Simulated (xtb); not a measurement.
**C2H6Ge2N (SMILES N#[C][GeH2][CH][GeH3]) at GFN0-xTB**

Aim: the vertical doublet–quartet gap of C2H6Ge2N at GFN0-xTB, from 2 runs. 

The calculation is run with xtb 6.7.1.

13 further runs of the same task are left out: 13 set aside as unsound or not needed.

## Step 1: The molecule

The species is C2H6Ge2N (11 atoms), meant as a doublet with charge 0. SMILES: `N#[C][GeH2][CH][GeH3]`. The shape comes from GFN2-xTB, which is rough for such elements, and wasn't checked as a minimum. This is one conformer, not always the lowest.

Bond lengths: N1–C2 1.144 Å, C2–Ge3 1.918 Å, Ge3–C4 1.914 Å, C4–Ge5 1.919 Å, Ge3–H6 1.502 Å, Ge3–H7 1.506 Å, C4–H8 1.080 Å, Ge5–H9 1.495 Å, Ge5–H10 1.490 Å, Ge5–H11 1.501 Å. Some angles: N1–C2–Ge3 179.0°, C2–Ge3–C4 108.3°, Ge3–C4–Ge5 124.2°, C2–Ge3–H6 107.2°, C2–Ge3–H7 103.6°, C4–Ge3–H6 113.3°, C4–Ge3–H7 114.2°, Ge3–C4–H8 117.5°, Ge5–C4–H8 118.4°, C4–Ge5–H9 109.9°.

## Step 2: Energy and gradient at GFN0-xTB

The input, struc.xyz:

```xyz
11
C2H6Ge2N
N     -1.73777     2.62352     0.22997
C     -1.14591     1.77799     0.72424
Ge    -0.14759     0.34819     1.52384
C      0.08381    -1.02825     0.21389
Ge     0.58241    -0.70690    -1.61062
H     -0.91374    -0.10528     2.73310
H      1.13363     1.00977     1.95766
H     -0.06698    -2.04947     0.53229
H      0.18283    -1.87105    -2.45907
H     -0.04064     0.54703    -2.12032
H      2.06995    -0.54556    -1.72497
```

The run is started by

```
$ xtb struc.xyz --grad --gfn0 --json --uhf 1 | tee xtb.out
```

Standard output:

```text
* xtb version 6.7.1
[...]
[WARNING] Please study the warnings concerning your input carefully
-1- prog_main_parseArguments: The use of '--gfn0' is discouraged, please use '--gfn 0' next time
########################################################################
[...]
          :  # basis functions                  44          :
[...]
          :  # electrons                        27          :
[...]
 Zeroth order Hamiltonian       ...        0 min,  0.000 sec ( 11.425%)
[...]
         ::                     SUMMARY                     ::
         :::::::::::::::::::::::::::::::::::::::::::::::::::::
         :: total energy             -14.583494912420 Eh    ::
         :: gradient norm              0.032261868290 Eh/a0 ::
         :: HOMO-LUMO gap              3.315108553896 eV    ::
         ::.................................................::
         :: H0 energy                -14.533157523653 Eh    ::
         :: repulsion energy           0.197376995914 Eh    ::
         :: electrostat energy        -0.234106355439 Eh    ::
         :: -> Gsolv                   0.000000000000 Eh    ::
         ::    -> Gsasa                0.000000000000 Eh    ::
         ::    -> Gshift               0.000000000000 Eh    ::
         :: dispersion energy         -0.003056161882 Eh    ::
         :: short-range corr.         -0.010551867361 Eh    ::
         :: add. restraining           0.000000000000 Eh    ::
         :: total charge               0.000000000000 e     ::
         :::::::::::::::::::::::::::::::::::::::::::::::::::::
[...]
        14        1.0000           -0.3889775             -10.5846 (HOMO)
        15                         -0.2671495              -7.2695 (LUMO)
[...]
     #   Z          covCN         q      C6AA      α(0)
     1   7 N        0.912    -0.609    36.219     8.711
     2   6 C        1.805     0.161    27.775     8.507
     3  32 Ge       3.703     0.658   173.356    23.486
     4   6 C        2.714    -0.668    53.889    11.978
     5  32 Ge       3.750     0.668   173.055    23.459
     6   1 H        0.938    -0.087     5.119     3.538
     7   1 H        0.937    -0.089     5.177     3.557
     8   1 H        0.926     0.229     0.963     1.534
     9   1 H        0.939    -0.096     5.433     3.644
    10   1 H        0.940    -0.070     4.622     3.361
    11   1 H        0.938    -0.097     5.442     3.647
[...]
     #   Z sym  total        # sym  WBO       # sym  WBO       # sym  WBO
 ---------------------------------------------------------------------------
     1   7 N    2.930 --     2 C    2.798
     2   6 C    3.759 --     1 N    2.798     3 Ge   0.866
     3  32 Ge   3.884 --     4 C    1.060     6 H    0.883     7 H    0.872
                             2 C    0.866
     4   6 C    3.294 --     5 Ge   1.069     3 Ge   1.060     8 H    0.927
     5  32 Ge   3.870 --     4 C    1.069     9 H    0.902    10 H    0.897
                            11 H    0.891
     6   1 H    0.974 --     3 Ge   0.883
     7   1 H    0.973 --     3 Ge   0.872
     8   1 H    0.984 --     4 C    0.927
     9   1 H    0.969 --     5 Ge   0.902
    10   1 H    0.968 --     5 Ge   0.897
    11   1 H    0.969 --     5 Ge   0.891
[...]
          | TOTAL ENERGY              -14.583494912420 Eh   |
          | GRADIENT NORM               0.032261868290 Eh/α |
          | HOMO-LUMO GAP               3.315108553896 eV   |
           -------------------------------------------------
[...]
```

Standard error:

```text
normal termination of xtb
```

Run time: 0.043 s. Hardware: 1 thread of Intel Xeon Platinum 8259CL at 2.50GHz (Skylake/Cascade Lake), shared host.

## Step 3: The quartet, same level

The input, geom.xyz:

```xyz
11
C2H6Ge2N
N     -1.73777     2.62352     0.22997
C     -1.14591     1.77799     0.72424
Ge    -0.14759     0.34819     1.52384
C      0.08381    -1.02825     0.21389
Ge     0.58241    -0.70690    -1.61062
H     -0.91374    -0.10528     2.73310
H      1.13363     1.00977     1.95766
H     -0.06698    -2.04947     0.53229
H      0.18283    -1.87105    -2.45907
H     -0.04064     0.54703    -2.12032
H      2.06995    -0.54556    -1.72497
```

The run is started by

```
$ xtb geom.xyz -c 0 --uhf 3 --json --grad --gfn 0 -P 1 | tee geom.out
```

Standard output (excerpt; [...] marks lines left out):

```text
* xtb version 6.7.1
[...]
          :  # basis functions                  44          :
[...]
          :  # electrons                        27          :
[...]
 Zeroth order Hamiltonian       ...        0 min,  0.000 sec ( 11.598%)
[...]
         ::                     SUMMARY                     ::
         :::::::::::::::::::::::::::::::::::::::::::::::::::::
         :: total energy             -14.399316173216 Eh    ::
         :: gradient norm              0.280886943146 Eh/a0 ::
         :: HOMO-LUMO gap              0.075046283109 eV    ::
         ::.................................................::
         :: H0 energy                -14.348978784449 Eh    ::
         :: repulsion energy           0.197376995914 Eh    ::
         :: electrostat energy        -0.234106355439 Eh    ::
         :: -> Gsolv                   0.000000000000 Eh    ::
         ::    -> Gsasa                0.000000000000 Eh    ::
         ::    -> Gshift               0.000000000000 Eh    ::
         :: dispersion energy         -0.003056161882 Eh    ::
         :: short-range corr.         -0.010551867361 Eh    ::
         :: add. restraining           0.000000000000 Eh    ::
         :: total charge               0.000000000000 e     ::
         :::::::::::::::::::::::::::::::::::::::::::::::::::::
[...]
        15        0.8102           -0.2671495              -7.2695 (HOMO)
        16        0.1898           -0.2643916              -7.1945 (LUMO)
[...]
          | TOTAL ENERGY              -14.399316173216 Eh   |
          | GRADIENT NORM               0.280886943146 Eh/α |
          | HOMO-LUMO GAP               0.075046283109 eV   |
           -------------------------------------------------
[...]
```

Standard error:

```text
normal termination of xtb
```

Run time: 0.048 s. Hardware: 1 thread of Intel Xeon Platinum 8259CL at 2.50GHz (Skylake/Cascade Lake), shared host.

## Step 4: What came out

At GFN0-xTB:

| quantity | value |
| --- | --- |
| doublet: total energy | -14.58349 Eh |
| doublet: dipole moment | 5.36 D |
| doublet: HOMO energy (partly filled) | -10.58 eV |
| doublet: LUMO energy | -7.27 eV |
| doublet: dispersion energy | -8.02 kJ/mol |
| doublet: largest force on an atom | 1.189 eV/Å |
| doublet: mean polarisability (D4 model) | 95.4 bohr³ |
| quartet: total energy | -14.39932 Eh |
| quartet: dipole moment | 17.38 D |
| quartet: HOMO energy (partly filled) | -7.27 eV |
| quartet: LUMO energy | -7.19 eV |
| quartet: dispersion energy | -8.02 kJ/mol |
| quartet: largest force on an atom | 10.283 eV/Å |
| quartet: mean polarisability (D4 model) | 95.4 bohr³ |
| vertical energy of the quartet above the doublet | 5.012 eV |

**Reading.** The method runs without spin polarisation, so open shells lack the exchange term that lowers high spin: such gaps come out too high and can have the wrong sign. The largest force (doublet) is 1.19 eV/Å: the shape isn't a stationary point for this species at this level. At this shape the quartet lies 5.01 eV (116 kcal/mol) above the doublet.
